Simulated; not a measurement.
# Monolayer of WS2, 3 atoms, biaxial strain +6.0 %

What do PBEsol, HSE06 and r²SCAN give for the perfect crystal in this cell, and at what cost?

Method: density functional theory, PAW datasets, plane waves.

## Step 1: Starting point

3 atoms (1 W, 2 S); a = 3.334 Å, b = 3.334 Å, c = 18.000 Å, α = 90.00°, β = 90.00°, γ = 120.00°.

The runs, in order: (2) PBEsol relaxation at a 9×9×1 mesh, on 7 threads of Arm Neoverse-V2; (3) HSE06 single point at a 6×6×1 mesh, on 7 threads of Arm Neoverse-V2; (4) r²SCAN single point at a 6×6×1 mesh, on 7 threads of Arm Neoverse-V2.

As a file:

```xyz
3
Lattice="3.3341 0.0000 0.0000 -1.6670 2.8874 0.0000 0.0000 0.0000 18.0000" Properties=species:S:1:pos:R:3 pbc="T T T"
W     0.0000    1.9249    9.0000
S     1.6670    0.9625   10.5671
S     1.6670    0.9625    7.4329
```

## Step 2: PBEsol relaxation in the fixed cell

in.yaml

```yaml
crystal:
  lattice:
    - [3.334057, 0.000000, 0.000000]
    - [-1.667028, 2.887378, 0.000000]
    - [0.000000, 0.000000, 18.000000]
  atoms:
    - { symbol: W, position: [0.333333, 0.666667, 0.500000] }
    - { symbol: S, position: [0.666667, 0.333333, 0.587062] }
    - { symbol: S, position: [0.666667, 0.333333, 0.412938] }
kpoints:
  mp_grid: { grid: [9, 9, 1] }
hamiltonian:
  xc: pbesol
scf:
  occupations: { method: fermi_dirac, width: 0.01 }
relax:
  f_tol: 0.03
  max_steps: 80
  escape_saddle: false
  adjacent_minimum: "off"
output:
  forces: true
  eigenvalues: true
  populations: true
```

Started as:

```bash
> dft run in.yaml --threads 7 --pin off --max-ram 26600MiB --runs-dir r --events-out ev --progress --plain
```

Further steps of the session: Single point with HSE06; Single point with r²SCAN.

Before running it: what results should come out? Wanted: for each run, top filled to lowest empty; top filled below vacuum; energy.

As calculated:

| level | time | k points | top filled to lowest empty (eV) | top filled below vacuum (eV) | energy (eV/atom) |
| --- | --- | --- | --- | --- | --- |
| PBEsol, relaxation | 1.7 s (7 CPU threads) | 9×9×1 | 0.66 | 5.45 | -4009.5787 |
| HSE06 | 11 s (7 CPU threads) | 6×6×1 | 1.07 | 5.81 | -4064.3900 |
| r²SCAN | 1.4 s (7 CPU threads) | 6×6×1 | 0.74 | 5.59 | -4070.4628 |

```
     quantity                             value
   relaxation  2 recorded steps, 0.07 eV gained
largest shift      0.06 Å (S2 and others alike)
```

Relaxation gains 0.07 eV, with shifts up to 0.06 Å (S2 and others alike). At the same k points, r²SCAN gives a spacing 0.33 eV smaller than the 1.07 eV of HSE06. Rows on different k points differ by sampling as well as by level. No spin–orbit coupling is included; with elements this heavy it would shift the edges.
